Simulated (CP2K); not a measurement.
# C2H8B2 (SMILES BB(C)C): a chain of runs

We compute a geometry optimisation (PM3), then a structure relaxation, then a band of images between two shapes (PM3) of C2H8B2. 

Program for the calculation: CP2K 2026.2.

2 further runs of the same task are left out: 2 set aside as unsound or not needed.

### 1 Starting point

The species is C2H8B2 (12 atoms), meant as a singlet with charge 0. As SMILES, `BB(C)C`. Geometry: relaxed at GFN2-xTB. The run starts from this shape.

Bond lengths: B1–B2 1.631 Å, B2–C3 1.589 Å, B2–C4 1.589 Å, B1–H5 1.173 Å, B1–H6 1.174 Å, C3–H7 1.088 Å, C3–H8 1.091 Å, C3–H9 1.088 Å, C4–H10 1.091 Å, C4–H11 1.088 Å, C4–H12 1.088 Å. Some angles: B1–B2–C3 122.6°, B1–B2–C4 122.1°, C3–B2–C4 115.3°, B2–B1–H5 122.8°, B2–B1–H6 122.8°, B2–C3–H7 114.4°, B2–C3–H8 107.6°, B2–C3–H9 113.2°, B2–C4–H10 107.6°, B2–C4–H11 113.3°.

### 2 A structure relaxation at PM3 (run 1)

gas.inp reads:

```
&GLOBAL
 PROJECT gas
 RUN_TYPE GEO_OPT
 PRINT_LEVEL LOW
&END GLOBAL

&FORCE_EVAL
 METHOD Quickstep
 &DFT
  &QS
   METHOD PM3
   EPS_DEFAULT 1.0E-10
   &SE
    &COULOMB
     CUTOFF [angstrom] 50
     RC_RANGE [angstrom] 0
    &END COULOMB
    &EXCHANGE
     CUTOFF [angstrom] 50
     RC_RANGE [angstrom] 0
    &END EXCHANGE
   &END SE
  &END QS
  &POISSON
   PERIODIC NONE
   POISSON_SOLVER ANALYTIC
  &END POISSON
  &SCF
   SCF_GUESS ATOMIC
   EPS_SCF 1.0E-06
   MAX_SCF 150
   ADDED_MOS 2
   &DIAGONALIZATION
    ALGORITHM STANDARD
   &END DIAGONALIZATION
   &MIXING
    METHOD DIRECT_P_MIXING
    ALPHA 0.4
   &END MIXING
  &END SCF
  &PRINT
   &MOMENTS
    PERIODIC F
    REFERENCE COM
    MAX_MOMENT 1
   &END MOMENTS
   &MULLIKEN OFF
   &END MULLIKEN
   &HIRSHFELD OFF
   &END HIRSHFELD
  &END PRINT
 &END DFT
 &SUBSYS
  &CELL
   ABC 13.6 14.1 14.4
   PERIODIC NONE
  &END CELL
  &COORD
   UNIT bohr
   B     -1.9693025     2.7499106    -0.2230633
   B     -0.1777854     0.2500108    -0.0144564
   C      0.6922256    -0.8986593     2.6190470
   C      0.8177601    -1.2082342    -2.4430568
   H     -1.1560400     4.8127356    -0.2334001
   H     -4.1796396     2.6342026    -0.3837845
   H     -0.5775381    -0.4910075     4.1833434
   H      2.5065138    -0.0470542     3.0997745
   H      1.0017438    -2.9305873     2.5550609
   H     -0.5706217    -2.6577864    -2.9109908
   H      2.6000742    -2.1849580    -2.1330662
   H      1.0126097    -0.0285727    -4.1153511
  &END COORD
  &TOPOLOGY
   &CENTER_COORDINATES
   &END CENTER_COORDINATES
  &END TOPOLOGY
 &END SUBSYS
&END FORCE_EVAL

&MOTION
 &GEO_OPT
  OPTIMIZER BFGS
  MAX_ITER 100
  MAX_FORCE 4.5E-04
  RMS_FORCE 3.0E-04
 &END GEO_OPT
 &PRINT
  &TRAJECTORY
   &EACH
    GEO_OPT 1
   &END EACH
  &END TRAJECTORY
  &FORCES ON
   &EACH
    GEO_OPT 1
   &END EACH
  &END FORCES
  &RESTART OFF
  &END RESTART
  &RESTART_HISTORY OFF
  &END RESTART_HISTORY
 &END PRINT
&END MOTION
```

On the command line:

```
$ OMP_NUM_THREADS=1 cp2k.psmp gas.inp > gas.out
```

Output:

```text
CP2K| version string:                                       CP2K version 2026.2
 CP2K| Input file name                                                   gas.inp

 GLOBAL| Basis set file name                                           BASIS_SET
 GLOBAL| Potential file name                                           POTENTIAL
 GLOBAL| Coordinate file name                                      __STD_INPUT__
 GLOBAL| Method name                                                        CP2K
 GLOBAL| Project name                                                        gas
 GLOBAL| Run type                                                        GEO_OPT
 GLOBAL| FFT library                                                       FFTW3
 GLOBAL| Diagonalization library                                       ScaLAPACK
 GLOBAL| Global print level                                                  LOW
 GLOBAL| Total number of message passing processes                             1
 GLOBAL| Number of threads for this process                                    1
 GLOBAL| CPU model name                                                  UNKNOWN

 GENERATE|  Preliminary Number of Bonds generated:                             0
 GENERATE|  Achieved consistency in connectivity generation.

                                   2008 - 2015

 SEMIEMPIRICAL|                             Coulomb Integral cutoff/taper values
 SEMIEMPIRICAL| Cutoff [a.u.]                                             94.486
 SEMIEMPIRICAL| Taper  [a.u.]                                             94.486
 SEMIEMPIRICAL| Range  [a.u.]                                              0.000

 SEMIEMPIRICAL|                            Exchange Integral cutoff/taper values
 SEMIEMPIRICAL| Cutoff [a.u.]                                             94.486
 SEMIEMPIRICAL| Taper  [a.u.]                                             94.486
 SEMIEMPIRICAL| Range  [a.u.]                                              0.000

 TOTAL NUMBERS AND MAXIMUM NUMBERS

  Total number of            - Atomic kinds:                                   3
                             - Atoms:                                         12
                             - Shell sets:                                    16
                             - Shells:                                        16
                             - Primitive Cartesian functions:                 96
                             - Cartesian basis functions:                     24
                             - Spherical basis functions:                     24

  Maximum angular momentum of the orbital basis functions:                     1

 SCF PARAMETERS         Density guess:                                    ATOMIC
                        --------------------------------------------------------
                        max_scf:                                             150
                        max_scf_history:                                       0
                        max_diis:                                              4
                        --------------------------------------------------------
                        eps_scf:                                        1.00E-06
                        eps_scf_history:                                0.00E+00
                        eps_diis:                                       1.00E-01
                        eps_eigval:                                     1.00E-05
                        --------------------------------------------------------
                        level_shift [a.u.]:                             0.000000
                        added MOs                                         2    0
                        --------------------------------------------------------
                        Mixing method:                           DIRECT_P_MIXING
                        --------------------------------------------------------
                        No outer SCF

 BFGS| Use rational function optimization for step estimation:                NO
 BFGS| Use model Hessian for initial guess:                                  YES
 BFGS| Restart Hessian:                                                       NO
 BFGS| Trust radius:                                                       0.472

 *******************************************************************************
 ***                     STARTING GEOMETRY OPTIMIZATION                      ***
 ***                                   BFGS                                  ***
 *******************************************************************************

 Extrapolation method: initial_guess

 Number of electrons:                                                         22
 Number of occupied orbitals:                                                 11
 Number of molecular orbitals:                                                13

 Number of orbital functions:                                                 24
 Number of independent orbital functions:                                     24

 SCF WAVEFUNCTION OPTIMIZATION

[... 28 lines left out ...]
  Total energy [eV]:                                         -476.33193376817587
[... 7 lines left out ...]
 SE_DIPOLE| Derivative [a.u.]       0.00000000       0.00000000       0.00000000
[... 50 lines left out ...]
  Heat of formation [kcal/mol]:                               -10.97420120953496
[... 11 lines left out ...]
 OPT| Total energy [hartree]                                      -17.5076286914
[... 17 lines left out ...]
 OPT| Convergence limit for maximum gradient                        0.0004500000
[... 37 lines left out ...]
  *** SCF run converged in    11 steps ***
[... 13 lines left out ...]
 SE_DIPOLE| Moment [Debye]         -0.21134360       0.29626470      -0.02129689
[... 21 lines left out ...]
 OPT| Convergence limit for RMS step size                           0.0015000000
[... 8 lines left out ...]
 OPT| RMS gradient is converged                                               NO
[... 44 lines left out ...]
 SE_DIPOLE| Dipole type                                             non-periodic
[... 19 lines left out ...]
 OPT| Convergence limit for maximum step size                       0.0030000000
[... 8 lines left out ...]
 OPT| Maximum gradient is converged                                           NO
[... 44 lines left out ...]
  Total energy [eV]:                                         -476.47723244025252
[... 7 lines left out ...]
 SE_DIPOLE| Derivative [a.u.]       0.00000000       0.00000000       0.00000000
[... 21 lines left out ...]
 OPT| RMS step size is converged                                              NO
[... 26 lines left out ...]
  Step     Update method      Time    Convergence         Total energy    Change
[... 27 lines left out ...]
 SE_DIPOLE| Moment [a.u.]          -0.08962693       0.12548630      -0.00961619
[... 19 lines left out ...]
 OPT| Maximum step size is converged                                          NO
[... 10 lines left out ...]
 OPT| Convergence limit for RMS gradient                            0.0003000000
[... 43 lines left out ...]
  Heat of formation [kcal/mol]:                               -12.74383686047826
[... 11 lines left out ...]
 OPT| Total energy [hartree]                                      -17.5104487853
[... 17 lines left out ...]
 OPT| Convergence limit for maximum gradient                        0.0004500000
[... 37 lines left out ...]
  *** SCF run converged in    11 steps ***
[... 13 lines left out ...]
 SE_DIPOLE| Moment [Debye]         -0.21765540       0.30471267      -0.02290251
[... 21 lines left out ...]
 OPT| Convergence limit for RMS step size                           0.0015000000
[... 8 lines left out ...]
 OPT| RMS gradient is converged                                               NO
[... 43 lines left out ...]
 SE_DIPOLE| Dipole type                                             non-periodic
[... 19 lines left out ...]
 OPT| Convergence limit for maximum step size                       0.0030000000
[... 8 lines left out ...]
 OPT| Maximum gradient is converged                                           NO
[... 43 lines left out ...]
  Total energy [eV]:                                         -476.48795774061358
[... 7 lines left out ...]
 SE_DIPOLE| Derivative [a.u.]       0.00000000       0.00000000       0.00000000
[... 21 lines left out ...]
 OPT| RMS step size is converged                                              NO
[... 26 lines left out ...]
  Step     Update method      Time    Convergence         Total energy    Change
[... 25 lines left out ...]
 SE_DIPOLE| Moment [a.u.]          -0.08100366       0.11355880      -0.00840890
[... 19 lines left out ...]
 OPT| Maximum step size is converged                                          NO
[... 10 lines left out ...]
 OPT| Convergence limit for RMS gradient                            0.0003000000
[... 41 lines left out ...]
  Heat of formation [kcal/mol]:                               -12.85196812881771
[... 11 lines left out ...]
 OPT| Total energy [hartree]                                      -17.5106211035
[... 17 lines left out ...]
 OPT| Convergence limit for maximum gradient                        0.0004500000
[... 34 lines left out ...]
  *** SCF run converged in     8 steps ***
[... 6 lines left out ...]
  Total energy [eV]:                                         -476.48825376283384

  Atomic reference energy [eV]:                               475.93091837137081
  Heat of formation [kcal/mol]:                               -12.85246047154138

 SE_DIPOLE| Dipole type                                             non-periodic
 SE_DIPOLE| Moment [a.u.]          -0.08141694       0.11413228      -0.00850385
 SE_DIPOLE| Moment [Debye]         -0.20694121       0.29009528      -0.02161463
 SE_DIPOLE| Derivative [a.u.]       0.00000000       0.00000000       0.00000000

 ENERGY| Total FORCE_EVAL ( QS ) energy [hartree]            -17.510621888053478

 OPT| **************************************************************************
 OPT| Step number                                                             12
 OPT| Optimization method                                                   BFGS
 OPT| Total energy [hartree]                                      -17.5106218881
 OPT| Effective energy change [hartree]                            -0.0000007846
 OPT| Predicted energy change [hartree]                            -0.0000005917
 OPT| Scaling factor                                                0.0000000000
 OPT| Step size                                                     0.0021818655
 OPT| Trust radius                                                  0.4724315332
 OPT| Decrease in energy                                                     YES
 OPT| Used time [s]                                                        0.017
 OPT|
 OPT| Maximum step size                                             0.0021818655
 OPT| Convergence limit for maximum step size                       0.0030000000
 OPT| Maximum step size is converged                                         YES
 OPT|
 OPT| RMS step size                                                 0.0007904653
 OPT| Convergence limit for RMS step size                           0.0015000000
 OPT| RMS step size is converged                                             YES
 OPT|
 OPT| Maximum gradient                                              0.0001214536
 OPT| Convergence limit for maximum gradient                        0.0004500000
 OPT| Maximum gradient is converged                                          YES
 OPT|
 OPT| RMS gradient                                                  0.0000391954
 OPT| Convergence limit for RMS gradient                            0.0003000000
 OPT| RMS gradient is converged                                              YES
 OPT| **************************************************************************
 OPT| Estimated peak process memory after this step [MiB]                    139

 *******************************************************************************
 ***                    GEOMETRY OPTIMIZATION COMPLETED                      ***
 *******************************************************************************

 write_final_structure: Optimization converged, writing XYZ file gladly:
  gas-FINAL-1_12.xyz

 write_final_structure: Optimization converged, writing CIF file gladly:
  gas-FINAL-1_12.cif

 write_final_structure: Done!

                    Reevaluating energy at the minimum

 Extrapolation method: ASPC

 Number of electrons:                                                         22
 Number of occupied orbitals:                                                 11
 Number of molecular orbitals:                                                13

 Number of orbital functions:                                                 24
 Number of independent orbital functions:                                     24

 SCF WAVEFUNCTION OPTIMIZATION

  Step     Update method      Time    Convergence         Total energy    Change
  ------------------------------------------------------------------------------
     1 P_Mix/Diag. 0.40E+00    0.0     0.00018139       -17.5106217078 -1.75E+01
     2 P_Mix/Diag. 0.40E+00    0.0     0.00014263       -17.5106217543 -4.65E-08
     3 DIIS/Diag.  0.20E-04    0.0     0.00020773       -17.5106217919 -3.76E-08
     4 DIIS/Diag.  0.54E-05    0.0     0.00001176       -17.5106218876 -9.57E-08
     5 DIIS/Diag.  0.69E-05    0.0     0.00003429       -17.5106218871  4.38E-10
     6 DIIS/Diag.  0.24E-05    0.0     0.00001705       -17.5106218880 -8.44E-10
     7 DIIS/Diag.  0.97E-06    0.0     0.00000186       -17.5106218880 -7.19E-11
     8 DIIS/Diag.  0.49E-06    0.0     0.00000441       -17.5106218880 -5.28E-12
     9 DIIS/Diag.  0.11E-06    0.0     0.00000019       -17.5106218881 -5.14E-12

  *** SCF run converged in     9 steps ***

  Core-core repulsion energy [eV]:                           1222.37627865422223
  Core Hamiltonian energy [eV]:                              -683.54982718942449
  Two-electron integral energy [eV]:                        -2030.62941045530988
  Electronic energy [eV]:                                   -1698.86453241707954

  Total energy [eV]:                                         -476.48825376285725

  Atomic reference energy [eV]:                               475.93091837137081
  Heat of formation [kcal/mol]:                               -12.85246047208089

 SE_DIPOLE| Dipole type                                             non-periodic
 SE_DIPOLE| Moment [a.u.]          -0.08141656       0.11413177      -0.00850363
 SE_DIPOLE| Moment [Debye]         -0.20694025       0.29009400      -0.02161406
 SE_DIPOLE| Derivative [a.u.]       0.00000000       0.00000000       0.00000000

 ENERGY| Total FORCE_EVAL ( QS ) energy [hartree]            -17.510621888054121

 MEMORY| Estimated peak process memory [MiB]                                 139

 -------------------------------------------------------------------------------
 -                                                                             -
 -                                T I M I N G                                  -
 -                                                                             -
 -------------------------------------------------------------------------------
 SUBROUTINE                       CALLS  ASD         SELF TIME        TOTAL TIME
                                MAXIMUM       AVERAGE  MAXIMUM  AVERAGE  MAXIMUM
 CP2K                                 1  1.0    0.002    0.002    0.297    0.297
 cp_geo_opt                           1  2.0    0.000    0.000    0.291    0.291
 geoopt_bfgs                          1  3.0    0.003    0.003    0.291    0.291
 cp_eval_at                          14  4.0    0.002    0.002    0.279    0.279
 qs_forces                           13  5.0    0.001    0.001    0.261    0.261
 qs_energies                         14  5.9    0.001    0.001    0.253    0.253
 scf_env_do_scf                      14  6.9    0.000    0.000    0.225    0.225
 scf_env_do_scf_inner_loop          154  7.9    0.007    0.007    0.225    0.225
 qs_scf_new_mos                     154  8.9    0.001    0.001    0.152    0.152
 calculate_dm_sparse                167  9.9    0.001    0.001    0.102    0.102
 cp_dbcsr_plus_fm_fm_t              167 10.9    0.001    0.001    0.101    0.101
 dbcsr_multiply_generic             167 11.9    0.005    0.005    0.077    0.077
 rebuild_ks_matrix                  167  9.7    0.000    0.000    0.059    0.059
 build_se_fock_matrix               167 10.7    0.001    0.001    0.059    0.059
 qs_ks_update_qs_env                154  8.9    0.000    0.000    0.053    0.053
 -------------------------------------------------------------------------------

 -------------------------------------------------------------------------------
```

Wall time 0.52 s (1 thread of Arm Neoverse V1, shared host).

Step by step:

```tsv
step	energy from the first frame kept (eV)	largest force (eV/Å)
1	0.0000	0.4248
2	-0.0437	0.2296
3	-0.0574	0.2119
4	-0.0704	0.1293
5	-0.0740	0.0709
6	-0.0767	0.0718
7	-0.0789	0.1186
8	-0.0805	0.0865
9	-0.0812	0.0374
10	-0.0814	0.0232
11	-0.0814	0.0183
12	-0.0814	0.0078
13	-0.0814	0.0078
```

After the run. Bond lengths: B1–B2 1.577 Å, B2–C3 1.544 Å, B2–C4 1.544 Å, B1–H5 1.182 Å, B1–H6 1.182 Å, C3–H7 1.091 Å, C3–H8 1.093 Å, C3–H9 1.092 Å, C4–H10 1.093 Å, C4–H11 1.092 Å, C4–H12 1.091 Å. Some angles: B1–B2–C3 118.3°, B1–B2–C4 118.3°, C3–B2–C4 123.3°, B2–B1–H5 117.7°, B2–B1–H6 117.7°, B2–C3–H7 112.3°, B2–C3–H8 107.8°, B2–C3–H9 110.6°, B2–C4–H10 107.9°, B2–C4–H11 110.7°.

(Continued in part 2 of 2.)
